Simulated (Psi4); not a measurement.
**PBE/def2-TZVPD (core potential, sweep point 7) run of InH2Cl (SMILES [H][In]([H])[Cl])**

Aim: the vertical singlet–triplet gap of InH2Cl at PBE/def2-TZVPD (core potential, sweep point 7), from 2 runs. 

The calculation is run with Psi4 1.11.

4 further runs of the same task are left out: 4 set aside as unsound or not needed.

## (1) The molecule

InH2Cl has 4 atoms, charge 0, and is taken as a singlet. As SMILES, `[H][In]([H])[Cl]`. The shape comes from GFN2-xTB, which is rough for such elements, and wasn't checked as a minimum.

Bond lengths: In1–Cl4 2.278 Å, In1–H2 1.713 Å, In1–H3 1.713 Å. Angles: H2–In1–Cl4 120.3°, H3–In1–Cl4 120.3°, H2–In1–H3 119.4°.

## (2) A single-point energy at PBE/def2-TZVPD (core potential, sweep point 7)

File job.in:

```
memory 1600 MB

molecule geom {
  0 1
  In     0.070210     0.117850    -0.000370
  H      1.783010     0.101380     0.011370
  H     -0.755080     1.618480    -0.019870
  Cl    -1.098140    -1.837720     0.008870
  symmetry c1
}

set {
  basis                def2-TZVPD
  puream               true
  scf_type             pk
  dft_radial_points    150
  dft_spherical_points 974
}

e_tot, wfn = energy("pbe", return_wfn=True)
```

The run is started by

```sh
$ psi4 -n 1 job.in job.out
```

job.out:

```text
[...]
    !!!  WARNING: ECP capability is in beta. Please check occupations closely.  !!!
[...]
  Running in c1 symmetry.
[...]
  Nuclear repulsion =  101.265289562941149
[...]
  Multiplicity = 1
[...]
  Nalpha       = 20
  Nbeta        = 20
[...]
    Number of basis functions: 120
[...]
   @RKS iter   1:  -651.12310485193893   -6.27081e-01   6.18999e-03 ADIIS/DIIS
[...]
   @RKS iter   8:  -651.38216810914571   -4.11001e-08   8.82754e-07 DIIS
[...]
    Orbital Energies [Eh]
    ---------------------
    Doubly Occupied:
       1A   -100.642197     2A     -9.156837     3A     -6.976738
       4A     -6.972340     5A     -6.970850     6A     -4.504576
       7A     -2.952711     8A     -2.942143     9A     -2.939558
      10A     -0.754668    11A     -0.715405    12A     -0.713008
      13A     -0.710573    14A     -0.709917    15A     -0.682560
      16A     -0.407160    17A     -0.306822    18A     -0.296863
      19A     -0.285465    20A     -0.255370
[...]
  @RKS Final Energy:  -651.38216810914571
   => Energetics <=
    Nuclear Repulsion Energy =            101.2652895629411489
    One-Electron Energy =               -1173.4854803825983254
    Two-Electron Energy =                 466.3445398048824018
    DFT Exchange-Correlation Energy =     -45.5065170943710697
    Empirical Dispersion Energy =           0.0000000000000000
    VV10 Nonlocal Energy =                  0.0000000000000000
    Total Energy =                       -651.3821681091457094
[...]
 Multipole Moments:
 ------------------------------------------------------------------------------------
     Multipole            Electronic (a.u.)      Nuclear  (a.u.)        Total (a.u.)
 ------------------------------------------------------------------------------------
 L = 1.  Multiply by 2.5417464519 to convert [e a0] to [Debye]
 Dipole X            :         16.3301091          -15.9692307            0.3608783
 Dipole Y            :         27.3358001          -26.7309688            0.6048314
 Dipole Z            :         -0.1278377            0.1252654           -0.0025723
 Magnitude           :                                                    0.7043158
[...]
```

Wall time 15 s (1 thread of AMD EPYC 9R45 (Zen 5), shared host); peak memory 0.77 GiB.

## (3) The triplet

File clh2in.in:

```
memory 1.6 GB

molecule mol {
  0 3
  In     0.070210     0.117850    -0.000370
  H      1.783010     0.101380     0.011370
  H     -0.755080     1.618480    -0.019870
  Cl    -1.098140    -1.837720     0.008870
  symmetry c1
}

set {
  reference            uks
  puream               true
  scf_type             pk
  dft_radial_points    150
  dft_spherical_points 974
  maxiter              150
}

E = energy('pbe/def2-TZVPD')
```

The run is started by

```sh
$ psi4 clh2in.in clh2in.out -n 1
```

clh2in.out:

```text
[...]
    !!!  WARNING: ECP capability is in beta. Please check occupations closely.  !!!
[...]
  Running in c1 symmetry.
[...]
  Nuclear repulsion =  101.265289562941149
[...]
  Multiplicity = 3
[...]
  Nalpha       = 21
  Nbeta        = 19
[...]
    Number of basis functions: 120
[...]
   @UKS iter   1:  -650.79643897721371   -3.00415e-01   6.90397e-03 ADIIS/DIIS
[...]
   @UKS iter  12:  -651.22564886636678   -1.19165e-08   4.61752e-07 DIIS
[...]
   @S^2 Observed:                2.005020046E+00
[...]
    Orbital Energies [Eh]
    ---------------------
    Alpha Occupied:
       1A   -100.684958     2A     -9.198254     3A     -7.018112
       4A     -7.016479     5A     -7.011163     6A     -4.509287
       7A     -2.951643     8A     -2.949759     9A     -2.946078
      10A     -0.782074    11A     -0.726505    12A     -0.720550
      13A     -0.711819    14A     -0.710809    15A     -0.698573
      16A     -0.439877    17A     -0.348018    18A     -0.342389
      19A     -0.311879    20A     -0.310151    21A     -0.115451
    Alpha Virtual:
      22A     -0.094114    23A     -0.024177    24A     -0.013467
      25A      0.015814    26A      0.022675    27A      0.022806
[...]
  @UKS Final Energy:  -651.22564886636678
   => Energetics <=
    Nuclear Repulsion Energy =            101.2652895629411489
    One-Electron Energy =               -1172.5853836877515732
    Two-Electron Energy =                 465.5107705275992203
    DFT Exchange-Correlation Energy =     -45.4163252691556352
    Empirical Dispersion Energy =           0.0000000000000000
    VV10 Nonlocal Energy =                  0.0000000000000000
    Total Energy =                       -651.2256488663667824
[...]
 Multipole Moments:
 ------------------------------------------------------------------------------------
     Multipole            Electronic (a.u.)      Nuclear  (a.u.)        Total (a.u.)
 ------------------------------------------------------------------------------------
 L = 1.  Multiply by 2.5417464519 to convert [e a0] to [Debye]
 Dipole X            :         16.1282641          -15.9692307            0.1590334
 Dipole Y            :         26.9969122          -26.7309688            0.2659434
 Dipole Z            :         -0.1276273            0.1252654           -0.0023620
 Magnitude           :                                                    0.3098759
[...]
```

Wall time 30 s (1 thread of AMD EPYC 9R45 (Zen 5), shared host); peak memory 0.78 GiB.

## (4) Results

Level: PBE/def2-TZVPD (core potential, sweep point 7).

| quantity | value |
| --- | --- |
| singlet: total energy | -651.38217 Eh |
| singlet: dipole moment | 1.79 D |
| singlet: HOMO energy | -6.95 eV |
| singlet: LUMO energy | -2.66 eV |
| singlet: HOMO–LUMO gap | 4.29 eV |
| triplet: total energy | -651.22565 Eh |
| triplet: dipole moment | 0.79 D |
| triplet: HOMO energy (highest over α and β) | -3.14 eV |
| triplet: ⟨S²⟩ | 2.005 |
| vertical energy of the triplet above the singlet | 4.259 eV |

What this shows: At this shape the triplet lies 4.26 eV (98 kcal/mol) above the singlet.
